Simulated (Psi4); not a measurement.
**revPBE/def2-SVPD run of BH3O3 (boric acid)**

Aim: the vertical electron affinity of BH3O3 (boric acid) at revPBE/def2-SVPD, from 2 runs. 

The results are computed with Psi4 1.11.

8 further runs of the same task are left out: 8 that didn't finish.

### 1 The structure to begin with

BH3O3 has 7 atoms, charge 0, and is taken as a singlet. SMILES: `OB(O)O`. The shape is that of a PBE0-D4/def2-TZVP optimisation.

Bond lengths: O1–B2 1.366 Å, B2–O3 1.366 Å, B2–O4 1.366 Å, O1–H5 0.960 Å, O3–H6 0.960 Å, O4–H7 0.959 Å. Angles: O1–B2–O3 120.0°, O1–B2–O4 120.0°, O3–B2–O4 120.0°, B2–O1–H5 112.2°, B2–O3–H6 112.2°, B2–O4–H7 112.2°.

### 2 Energy and gradient at revPBE/def2-SVPD

The input, job.inp:

```
memory 2.2 GB

molecule molecule1 {
  O
  B 1 r2
  O 2 r3 1 a3
  O 2 r4 3 a4 1 d4
  H 1 r5 2 a5 4 d5
  H 3 r6 2 a6 4 d6
  H 4 r7 2 a7 3 d7

  r2 = 1.366074
  r3 = 1.366072
  a3 = 119.99962
  r4 = 1.366066
  a4 = 120.00046
  d4 = 179.99798
  r5 = 0.959516
  a5 = 112.19657
  d5 = 0.00455
  r6 = 0.959509
  a6 = 112.19782
  d6 = -179.99761
  r7 = 0.959498
  a7 = 112.19902
  d7 = 0.00501
  units angstrom
  symmetry c1
  no_reorient
  no_com
}

set globals {
  basis def2-SVPD
  reference rks
  puream true
  e_convergence 1e-09
  d_convergence 1e-08
  scf_type pk
  dft_radial_points 99
  dft_spherical_points 590
}

gradient('revpbe')
```

Command:

```sh
$ psi4 job.inp job.out -n 1
```

job.out:

```text
[...]
  Running in c1 symmetry.
[...]
  Nuclear repulsion =  116.439586838403187
[...]
  Multiplicity = 1
[...]
  Nalpha       = 16
  Nbeta        = 16
[...]
    Number of basis functions: 113
[...]
   @RKS iter   1:  -251.75813411237340   -4.68025e-02   1.00258e-02 DIIS/ADIIS
[...]
   @RKS iter  10:  -252.24682196496096   -5.51665e-11   3.42660e-09 DIIS
[...]
    Orbital Energies [Eh]
    ---------------------
    Doubly Occupied:
       1A    -18.789333     2A    -18.789333     3A    -18.789282
       4A     -6.582176     5A     -0.960157     6A     -0.918011
       7A     -0.918007     8A     -0.522528     9A     -0.495729
      10A     -0.495724    11A     -0.365331    12A     -0.335040
      13A     -0.335037    14A     -0.321624    15A     -0.282138
      16A     -0.282136
[...]
  @RKS Final Energy:  -252.24682196496096
   => Energetics <=
    Nuclear Repulsion Energy =            116.4395868384031871
    One-Electron Energy =                -576.7378253435001625
    Two-Electron Energy =                 238.9806291615132068
    DFT Exchange-Correlation Energy =     -30.9292126213772214
    Empirical Dispersion Energy =           0.0000000000000000
    VV10 Nonlocal Energy =                  0.0000000000000000
    Total Energy =                       -252.2468219649609580
[...]
 Multipole Moments:
 ------------------------------------------------------------------------------------
     Multipole            Electronic (a.u.)      Nuclear  (a.u.)        Total (a.u.)
 ------------------------------------------------------------------------------------
 L = 1.  Multiply by 2.5417464519 to convert [e a0] to [Debye]
 Dipole X            :         -0.0000178            0.0001259            0.0001081
 Dipole Y            :         -0.0000040            0.0000334            0.0000295
 Dipole Z            :          0.0000294           -0.0000028            0.0000265
 Magnitude           :                                                    0.0001152
[...]
  -Total Gradient:
     Atom            X                  Y                   Z
    ------   -----------------  -----------------  -----------------
       1       -0.000001464837     0.009474912502     0.010613919423
       2        0.000003361661     0.000004851973     0.000002950989
       3       -0.000001215976     0.004451418555    -0.013530945680
       4       -0.000001152593    -0.013944007991     0.002923153388
       5        0.000000271568    -0.010260487782     0.005391463731
       6       -0.000000107541     0.009804040129     0.006195331806
       7        0.000000309619     0.000464673003    -0.011598844412
[...]
```

It took 42 s on 1 thread of Intel Xeon Platinum 8259CL at 2.50GHz (Skylake/Cascade Lake), shared host; peak memory 0.83 GiB.

### 3 The doublet anion

The input, input.json:

```json
{
 "schema_name": "qcschema_input",
 "schema_version": 1,
 "molecule": {
  "schema_name": "qcschema_molecule",
  "schema_version": 2,
  "symbols": ["O", "B", "O", "O", "H", "H", "H"],
  "geometry": [-2.51324126, -0.47554958, 0.34874896, 0.0, 0.0, -1.89e-05, 0.81307356, 2.41750773, -0.39841096, 1.7001299, -1.94195815, 0.04952972, -2.84706138, -2.23858846, 0.60958785, -0.55314173, 3.60962256, -0.39168353, 3.40022201, -1.37107189, -0.21773424],
  "molecular_charge": -1,
  "molecular_multiplicity": 2,
  "fix_symmetry": "c1",
  "fix_com": true,
  "fix_orientation": true
 },
 "driver": "gradient",
 "model": {
  "method": "revpbe",
  "basis": "def2-SVPD"
 },
 "keywords": {
  "reference": "uks",
  "puream": true,
  "e_convergence": 1e-09,
  "d_convergence": 1e-08,
  "scf_type": "pk",
  "dft_radial_points": 99,
  "dft_spherical_points": 590,
  "maxiter": 100,
  "scf_properties": ["WIBERG_LOWDIN_INDICES", "DIPOLE", "LOWDIN_CHARGES"]
 }
}
```

Command:

```sh
$ psi4 --qcschema input.json -n 1 --memory 2200MB
```

stdout, shortened:

```text
[...]
  Running in c1 symmetry.
[...]
  Nuclear repulsion =  116.439590406713847
[...]
  Multiplicity = 2
[...]
  Nalpha       = 17
  Nbeta        = 16
[...]
    Number of basis functions: 113
[...]
   @UKS iter   1:  -251.34521045375513    3.66121e-01   1.14537e-02 ADIIS/DIIS
[...]
   @UKS iter  14:  -252.21680921430442   -2.25384e-11   8.63812e-09 DIIS
[...]
   @S^2 Observed:                7.501306512E-01
[...]
  @UKS Final Energy:  -252.21680921430442
   => Energetics <=
    Nuclear Repulsion Energy =            116.4395904067138474
    One-Electron Energy =                -581.8758202027504467
    Two-Electron Energy =                 244.2501457801726588
    DFT Exchange-Correlation Energy =     -31.0307251984404431
    Empirical Dispersion Energy =           0.0000000000000000
    VV10 Nonlocal Energy =                  0.0000000000000000
    Total Energy =                       -252.2168092143044191
[...]
 Multipole Moments:
 ------------------------------------------------------------------------------------
     Multipole            Electronic (a.u.)      Nuclear  (a.u.)        Total (a.u.)
 ------------------------------------------------------------------------------------
 L = 1.  Multiply by 2.5417464519 to convert [e a0] to [Debye]
 Dipole X            :          0.0002984           -0.0002835            0.0000149
 Dipole Y            :          0.0000306           -0.0000378           -0.0000072
 Dipole Z            :          0.0009873           -0.0009827            0.0000046
 Magnitude           :                                                    0.0000172
[...]
  -Total Gradient:
     Atom            X                  Y                   Z
    ------   -----------------  -----------------  -----------------
       1        0.016015137130    -0.014364386494    -0.000028749194
       2        0.000003662729    -0.000003384071     0.000002131607
       3       -0.020285957892    -0.006481454854     0.003148409562
       4        0.004276826979     0.020866142265    -0.003123718199
       5        0.003111860103     0.017801935712    -0.002603474518
       6        0.013927342874    -0.011816903546    -0.000110397435
       7       -0.017049448827    -0.005995509521     0.002715047022
[...]
```

The result, in JSON:

```text
{
 "driver": "gradient",
 "model": {
  "method": "revpbe",
  "basis": "def2-SVPD"
 },
 "success": true,
 "return_result": [0.016015137130183044, -0.014364386493936676, -2.874919444178191e-05, 3.662729131628654e-06, -3.3840710091295703e-06, 2.131606949425783e-06, -0.020285957892050843, -0.006481454853568672, 0.0031484095623725075, 0.004276826978813167, 0.020866142265257848, -0.0031237181991264767, 0.003111860103207048, 0.017801935712296713, -0.0026034745177915125, 0.013927342873715054, -0.011816903546445379, -0.00011039743489916175, -0.017049448826778335, -0.005995509520867803, 0.0027150470220834236],
 "properties": {
  "calcinfo_nbasis": 113,
  "calcinfo_nmo": 113,
  "calcinfo_nalpha": 17,
  "calcinfo_nbeta": 16,
  "calcinfo_natom": 7,
  "nuclear_repulsion_energy": 116.43959040671385,
  "return_energy": -252.21680921430442,
  "return_gradient": [0.016015137130183044, -0.014364386493936676, -2.874919444178191e-05, 3.662729131628654e-06, -3.3840710091295703e-06, 2.131606949425783e-06, -0.020285957892050843, -0.006481454853568672, 0.0031484095623725075, 0.004276826978813167, 0.020866142265257848, -0.0031237181991264767, 0.003111860103207048, 0.017801935712296713, -0.0026034745177915125, 0.013927342873715054, -0.011816903546445379, -0.00011039743489916175, -0.017049448826778335, -0.005995509520867803, 0.0027150470220834236],
  "scf_one_electron_energy": -581.8758202027504,
  "scf_two_electron_energy": 244.25014578017266,
  "scf_xc_energy": -31.030725198440443,
  "scf_dipole_moment": [1.4872674154342569e-05, -7.206053668884493e-06, 4.643011353028248e-06],
  "scf_total_energy": -252.21680921430442,
  "scf_total_gradient": [0.016015137130183044, -0.014364386493936676, -2.874919444178191e-05, 3.662729131628654e-06, -3.3840710091295703e-06, 2.131606949425783e-06, -0.020285957892050843, -0.006481454853568672, 0.0031484095623725075, 0.004276826978813167, 0.020866142265257848, -0.0031237181991264767, 0.003111860103207048, 0.017801935712296713, -0.0026034745177915125, 0.013927342873715054, -0.011816903546445379, -0.00011039743489916175, -0.017049448826778335, -0.005995509520867803, 0.0027150470220834236],
  "scf_iterations": 14
 }
}
```

Wall time 70 s (1 thread of Intel Xeon Platinum 8259CL at 2.50GHz (Skylake/Cascade Lake), shared host); peak memory 0.83 GiB.

### 4 Summary of results

At revPBE/def2-SVPD:

```
                                         quantity          value
                      singlet BH3O3: total energy  -252.24682 Eh
                     singlet BH3O3: dipole moment         0.00 D
                       singlet BH3O3: HOMO energy       -7.68 eV
                       singlet BH3O3: LUMO energy       -0.83 eV
                     singlet BH3O3: HOMO–LUMO gap        6.85 eV
          singlet BH3O3: largest force on an atom     0.733 eV/Å
                      doublet anion: total energy  -252.21681 Eh
doublet anion: HOMO energy (highest over α and β)        2.31 eV
 doublet anion: LUMO energy (lowest over α and β)        2.63 eV
                              doublet anion: ⟨S²⟩          0.750
          doublet anion: largest force on an atom     1.107 eV/Å
vertical electron affinity (to the doublet anion)      -0.817 eV
```

The anion lies 0.82 eV (18.8 kcal/mol) above the neutral: the electron isn't bound at this level, and such a value depends on the basis. The largest force (singlet BH3O3) is 0.73 eV/Å: the shape isn't a stationary point for this species at this level. The HOMO (doublet anion) lies at positive energy, 2.31 eV, as semi-local functionals often give for anions; only total energies tell whether the electron is bound.
